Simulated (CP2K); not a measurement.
# GeS (germanium sulfide (GeS)): levels of theory compared

Wanted: a comparison of 5 runs (HF/3-21G, AM1, PM3, GFN1-xTB, GFN2-xTB) of GeS (germanium sulfide (GeS)). 

Program for the calculation: CP2K 2026.2.

## Step 1: The molecule

The species is GeS (2 atoms), meant as a singlet with charge 0. SMILES: `[S+]#[Ge-]`. The S1–Ge2 distance was set to 3.018 Å, away from the relaxed value.

Bond lengths: S1–Ge2 3.018 Å.

## Step 2: A single-point energy at HF/3-21G (run 1)

File molecule.xyz:

```xyz
2

S      0.000000     0.000000    -1.006014
Ge     0.000000     0.000000     2.012086
```

File qs.inp:

```
&GLOBAL
   PROJECT qs
   RUN_TYPE ENERGY
   PRINT_LEVEL MEDIUM
&END GLOBAL
&FORCE_EVAL
   METHOD QS
   &DFT
      BASIS_SET_FILE_NAME ./3_21g.basis
      POTENTIAL_FILE_NAME POTENTIAL
      &QS
         METHOD GAPW
         EPS_DEFAULT 1.0E-10
      &END QS
      &MGRID
         CUTOFF 280
         REL_CUTOFF 50
         NGRIDS 4
      &END MGRID
      &POISSON
         PERIODIC NONE
         POISSON_SOLVER WAVELET
      &END POISSON
      &SCF
         SCF_GUESS ATOMIC
         EPS_SCF 1.0E-07
         MAX_SCF 100
         ADDED_MOS 3
         &DIAGONALIZATION
            ALGORITHM STANDARD
         &END DIAGONALIZATION
         &MIXING
            METHOD DIRECT_P_MIXING
            ALPHA 0.4
         &END MIXING
      &END SCF
      &XC
         &XC_FUNCTIONAL NONE
         &END XC_FUNCTIONAL
         &HF
            FRACTION 1
            &SCREENING
               EPS_SCHWARZ 1.0E-10
            &END SCREENING
            &MEMORY
               MAX_MEMORY 1050
            &END MEMORY
         &END HF
      &END XC
      &PRINT
         &MOMENTS
            PERIODIC F
            REFERENCE COM
            MAX_MOMENT 1
         &END MOMENTS
         &MO ON
            ENERGIES T
            OCCUPATION_NUMBERS T
            NDIGITS 6
            &EACH
               QS_SCF 0
            &END EACH
            ADD_LAST NUMERIC
         &END MO
         &LOWDIN ON
         &END LOWDIN
         &HIRSHFELD OFF
         &END HIRSHFELD
      &END PRINT
   &END DFT
   &SUBSYS
      &CELL
         ABC 13 13 13
         PERIODIC NONE
      &END CELL
      &TOPOLOGY
         COORD_FILE_NAME molecule.xyz
         COORD_FILE_FORMAT XYZ
         &CENTER_COORDINATES
         &END CENTER_COORDINATES
      &END TOPOLOGY
      &KIND S
         BASIS_SET 3-21G
         POTENTIAL ALL
         LEBEDEV_GRID 194
         RADIAL_GRID 100
      &END KIND
      &KIND Ge
         BASIS_SET 3-21G
         POTENTIAL ALL
         LEBEDEV_GRID 194
         RADIAL_GRID 100
      &END KIND
   &END SUBSYS
&END FORCE_EVAL
```

Started as:

```console
$ OMP_NUM_THREADS=1 cp2k.psmp qs.inp > qs.out
```

The program printed:

```text
CP2K| version string:                                       CP2K version 2026.2
[...]
 GLOBAL| Method name                                                        CP2K
[...]
 GLOBAL| Run type                                                         ENERGY
[...]
 DFT| Spin restricted Kohn-Sham (RKS) calculation                            RKS
 DFT| Multiplicity                                                             1
[...]
 DFT| Charge                                                                   0
[...]
 QS| Method:                                                                GAPW
[...]
 QS| Density cutoff [a.u.]:                                                140.0
[...]
 QS| Relative density cutoff [a.u.]:                                        25.0
[...]
                             - Atoms:                                          2
[...]
                             - Spherical basis functions:                     35
[...]
 Number of electrons:                                                         48
[...]
     1 P_Mix/Diag. 0.40E+00    2.5     0.28110054     -2460.3749243144 -2.46E+03
[...]
    21 DIIS/Diag.  0.62E-07    1.2     0.00000007     -2460.7903842016 -5.91E-12
  *** SCF run converged in    21 steps ***
[...]
  Overlap energy of the core charge distribution:               0.00000000000001
  Self energy of the core charge distribution:               -706.87880097412017
  Core Hamiltonian energy:                                  -1920.07991716865672
  Hartree energy:                                              78.13939168934401
  Exchange-correlation energy:                                  0.00000000000000
  Hartree-Fock Exchange energy:                              -102.32108656890530
[...]
 ENERGY| Total FORCE_EVAL ( QS ) energy [hartree]          -2460.790384201619418
[...]
```

It took 28 s on 1 thread of Arm Neoverse V1, shared host; peak memory 0.82 GiB.

## Step 3: A single-point energy at AM1 (run 2)

File run.inp:

```
&GLOBAL
  PROJECT_NAME run
  RUN_TYPE ENERGY
  PRINT_LEVEL MEDIUM
&END
&FORCE_EVAL
  METHOD Quickstep
  &DFT
    ! Quickstep
    &QS
      METHOD AM1
      EPS_DEFAULT 1.0E-10
      &SE
        &COULOMB
          CUTOFF [angstrom] 50
          RC_RANGE [angstrom] 0
        &END
        &EXCHANGE
          CUTOFF [angstrom] 50
          RC_RANGE [angstrom] 0
        &END
      &END
    &END
    ! isolated system
    &POISSON
      PERIODIC NONE
      POISSON_SOLVER ANALYTIC
    &END
    ! self-consistent field
    &SCF
      SCF_GUESS ATOMIC
      EPS_SCF 1.0E-06
      MAX_SCF 150
      &DIAGONALIZATION
        ALGORITHM STANDARD
      &END
      &MIXING
        METHOD DIRECT_P_MIXING
        ALPHA 0.4
      &END
    &END
    &PRINT
      &MOMENTS
        PERIODIC F
        REFERENCE COM
        MAX_MOMENT 1
      &END
      &MO ON
        ENERGIES T
        OCCUPATION_NUMBERS T
        NDIGITS 6
        &EACH
          QS_SCF 0
        &END
        ADD_LAST NUMERIC
      &END
      &HIRSHFELD OFF
      &END
    &END
  &END
  ! atoms, cell and kinds
  &SUBSYS
    &CELL
      ABC 16 16 19
      PERIODIC NONE
    &END
    &COORD
      SCALED T
      S    0.50000000   0.50000000   0.42057632
      Ge   0.50000000   0.50000000   0.57942368
    &END
  &END
&END
```

Started as:

```console
$ OMP_NUM_THREADS=1 cp2k.psmp -i run.inp > run.out 2>&1
```

The program printed:

```text
CP2K| version string:                                       CP2K version 2026.2
[...]
 GLOBAL| Method name                                                        CP2K
[...]
 GLOBAL| Run type                                                         ENERGY
[...]
                             - Atoms:                                          2
[...]
                             - Spherical basis functions:                      8
[...]
 Number of electrons:                                                         10
[...]
     1 P_Mix/Diag. 0.40E+00    0.0     0.99485841        -9.2950721234 -9.30E+00
[...]
    20 DIIS/Diag.  0.48E-07    0.0     0.00000033        -9.9195642122 -1.33E-13
  *** SCF run converged in    20 steps ***
  Core-core repulsion energy [eV]:                            105.15354740534310
  Core Hamiltonian energy [eV]:                              -449.73387340568814
  Two-electron integral energy [eV]:                          149.31051306577237
  Electronic energy [eV]:                                    -375.07861687280194
  Total energy [eV]:                                         -269.92506946745885
  Atomic reference energy [eV]:                               277.20113731529125
  Heat of formation [kcal/mol]:                               167.79012392706167
[...]
 SE_DIPOLE| Moment [Debye]          0.00000000       0.00000000      -7.81954405
 SE_DIPOLE| Derivative [a.u.]       0.00000000       0.00000000       0.00000000
 ENERGY| Total FORCE_EVAL ( QS ) energy [hartree]             -9.919564212182587
[...]
```

Wall time 0.26 s (1 thread of Arm Neoverse V1, shared host).

Runs 3 to 4 aren't shown in full; the table further down has their settings and results.

## Step 4: A single-point energy at GFN2-xTB (run 5)

File molecule.inp:

```
&GLOBAL
    PROJECT molecule
    RUN_TYPE ENERGY
    PRINT_LEVEL MEDIUM
&END GLOBAL

&FORCE_EVAL
    METHOD Quickstep
    &DFT
        # Quickstep
        &QS
            METHOD XTB
            EPS_DEFAULT 1.0E-10
            &XTB
                GFN_TYPE TBLITE
                &TBLITE
                    METHOD GFN2
                &END TBLITE
                CHECK_ATOMIC_CHARGES F
            &END XTB
        &END QS
        &POISSON
            PERIODIC NONE
            POISSON_SOLVER ANALYTIC
        &END POISSON
        &SCF
            SCF_GUESS ATOMIC
            EPS_SCF 1.0E-07
            MAX_SCF 150
            ADDED_MOS 2
            &DIAGONALIZATION
                ALGORITHM STANDARD
            &END DIAGONALIZATION
            &MIXING
                METHOD DIRECT_P_MIXING
                ALPHA 0.4
            &END MIXING
            &SMEAR ON
                METHOD FERMI_DIRAC
                ELECTRONIC_TEMPERATURE [K] 300
            &END SMEAR
        &END SCF
        &PRINT
            &MOMENTS
                PERIODIC F
                REFERENCE COM
                MAX_MOMENT 1
            &END MOMENTS
            &MO ON
                ENERGIES T
                OCCUPATION_NUMBERS T
                NDIGITS 6
                &EACH
                    QS_SCF 0
                &END EACH
                ADD_LAST NUMERIC
            &END MO
            &HIRSHFELD OFF
            &END HIRSHFELD
        &END PRINT
    &END DFT
    # atoms, cell and kinds
    &SUBSYS
        &CELL
            ABC 16 16 19
            PERIODIC NONE
        &END CELL
        &COORD
            UNIT bohr
            S      0.0000000     0.0000000    -1.9010909
            Ge     0.0000000     0.0000000     3.8022915
        &END COORD
        &TOPOLOGY
            &CENTER_COORDINATES
            &END CENTER_COORDINATES
        &END TOPOLOGY
    &END SUBSYS
&END FORCE_EVAL
```

Started as:

```console
$ OMP_NUM_THREADS=1 cp2k.psmp -i molecule.inp -o molecule.out
```

The program printed:

```text
CP2K| version string:                                       CP2K version 2026.2
[...]
 GLOBAL| Method name                                                        CP2K
[...]
 GLOBAL| Run type                                                         ENERGY
[...]
                             - Atoms:                                          2
[...]
                             - Spherical basis functions:                     18
[...]
 Number of electrons:                                                         10
[...]
  *** SCF run converged in    72 steps ***
[...]
  Fermi energy:                                                -0.33957468766407
[...]
 TB_DIPOLE| Moment [Debye]          0.00000000       0.00000000       5.25993733
 TB_DIPOLE| Derivative [a.u.]       0.00000000       0.00000000       0.00000000
[...]
 ENERGY| Total FORCE_EVAL ( QS ) energy [hartree]             -5.083947210138034
[...]
```

Run time: 0.32 s. Hardware: 1 thread of Arm Neoverse V1, shared host.

## Step 5: The series

| run | level | scheme | SCF convergence threshold | SCF iteration cap | energy (Eh) | dipole moment (D) | HOMO energy (eV) | LUMO energy (eV) | wall time |
| --- | --- | --- | --- | --- | --- | --- | --- | --- | --- |
| 1 | HF/3-21G | GAPW | 1e-07 | 100 | -2460.790384 | 6.67 | -8.18 | -1.21 | 28 s |
| 2 | AM1 | – | 1e-06 | 150 | -9.919564 | 7.82 | -7.82 | – | 0.26 s |
| 3 | PM3 | – | 1e-06 | 100 | -9.794457 | 0.52 | -9.93 | -5.48 | 0.26 s |
| 4 | GFN1-xTB | – | 1e-06 | 40 | -5.202886 | 5.38 | -8.95 | – | 0.56 s |
| 5 | GFN2-xTB | – | 1e-07 | 150 | -5.083947 | 5.26 | -9.46 | -9.02 | 0.32 s |

## Step 6: Outcome

```
                                        quantity        value
                             run 5: total energy  -5.08395 Eh
run 5: dipole moment (from atomic charges alone)       5.26 D
                              run 5: HOMO energy     -9.46 eV
                              run 5: LUMO energy     -9.02 eV
                            run 5: HOMO–LUMO gap      0.45 eV
```

What this shows: The dipole moment runs from 0.52 D (PM3) to 7.82 D (AM1). A spread this wide suggests that the runs stand on different electronic states. Among the like runs compared (one geometry, species and surroundings), the HOMO–LUMO gap runs from 0.45 eV (GFN2-xTB) to 6.97 eV (HF/3-21G). The two ends differ in method and basis and treatment of relativity. All runs together took 30 s, the longest 28 s.
